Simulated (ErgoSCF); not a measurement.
**HF/STO-3G run of RbBr (SMILES [Br][Rb])**

What is the vertical ionisation energy of RbBr at HF/STO-3G? 

The results are computed with ErgoSCF 3.8.

## 1. The system as given

The species is RbBr (2 atoms), meant as a singlet with charge 0. As SMILES, `[Br][Rb]`. Geometry: the measured bond length.

Bond lengths: Br1–Rb2 2.945 Å.

## 2. A single-point energy at HF/STO-3G

input.ego reads:

```
set_nthreads("env")
scf.output_mulliken_pop = 1
tmpdir = "."
scf.max_number_of_iterations = 150
basis = "STO-3G"
molecule_inline Angstrom
Br 0.000000 0.000000 0.000000
Rb 0.000000 0.000000 2.944744
EOF
run "HF"
```

On the command line:

```sh
$ ergo input.ego
```

Output:

```text
[...]
INSC SCF_general constructor, number of basis functions: 40
[...]
INSC Energy   1 =      -5555.43660315956
[...]
INDE PURIFICATION CONVERGED after 22 iterations
[...]
INDE PURIFICATION CONVERGED after 26 iterations
[...]
INDE PURIFICATION CONVERGED after 27 iterations
[...]
INDE PURIFICATION CONVERGED after 27 iterations
[...]
INDE E(LUMO) - E(HOMO) <=          0.43820393240 =         11.92413651595 eV
[...]
INSC Energy  10 =      -5452.40074432982  ( diff     -0.000000000004547 )
[...]
RESC CONVERGED after  10 iterations.
RESC FINAL ENERGY:      -5452.40074432982
[...]
INSC SCF: dipole_moment_x [atomic units] =       0.00000000
INSC SCF: dipole_moment_y [atomic units] =       0.00000000
INSC SCF: dipole_moment_z [atomic units] =       4.46757446
[...]
```

Wall time 5.4 s (1 thread of Arm Neoverse N1, shared host); peak memory 0.26 GiB.

## 3. The doublet cation, same level

ergo.in reads:

```
set_nthreads(1)
molecule_inline Angstrom
Br 0.000000 0.000000 0.000000
Rb 0.000000 0.000000 2.944744
EOF
basis = "STO-3G"
scf.output_mulliken_pop = 1
tmpdir = "."
charge = 1
scf.max_number_of_iterations = 150
spin_polarization = 1
run "HF"
```

On the command line:

```sh
$ ergo ergo.in
```

Output:

```text
[...]
INSC SCF_general constructor, number of basis functions: 40
[...]
INSC Energy   1 =      -5503.92189073193
[...]
INDE PURIFICATION CONVERGED after 22 iterations
[...]
INDE PURIFICATION CONVERGED after 54 iterations
[...]
INDE PURIFICATION CONVERGED after 27 iterations
[...]
INDE E(LUMO) - E(HOMO) <=          0.39790411907 =         10.82752272477 eV
[...]
INSC Energy  11 =      -5452.27774091100  ( diff     -0.000000000001819 )
[...]
RESC CONVERGED after  11 iterations.
RESC FINAL ENERGY:      -5452.27774091100
RESC FINAL <S2> =          0.75021970929
[...]
INSC SCF: dipole_moment_x [atomic units] =       0.00000000
INSC SCF: dipole_moment_y [atomic units] =       0.00000000
INSC SCF: dipole_moment_z [atomic units] =       5.23417992
[...]
```

Wall time 8.7 s (1 thread of Arm Neoverse N1, shared host); peak memory 0.26 GiB.

## 4. Outcome

Level: HF/STO-3G.

| quantity | value |
| --- | --- |
| singlet RbBr: total energy | -5452.40074 Eh |
| singlet RbBr: dipole moment | 11.36 D |
| doublet cation: total energy | -5452.27774 Eh |
| doublet cation: ⟨S²⟩ | 0.750 |
| vertical ionisation energy (to the doublet cation) | 3.347 eV |

**Reading.** The vertical ionisation energy comes to 3.35 eV (323 kJ/mol). In a minimal basis such a difference can be off by several eV, whatever the method. Relativity is left out (singlet RbBr) although the molecule holds a heavy atom. Relativity is left out (doublet cation) although the molecule holds a heavy atom.
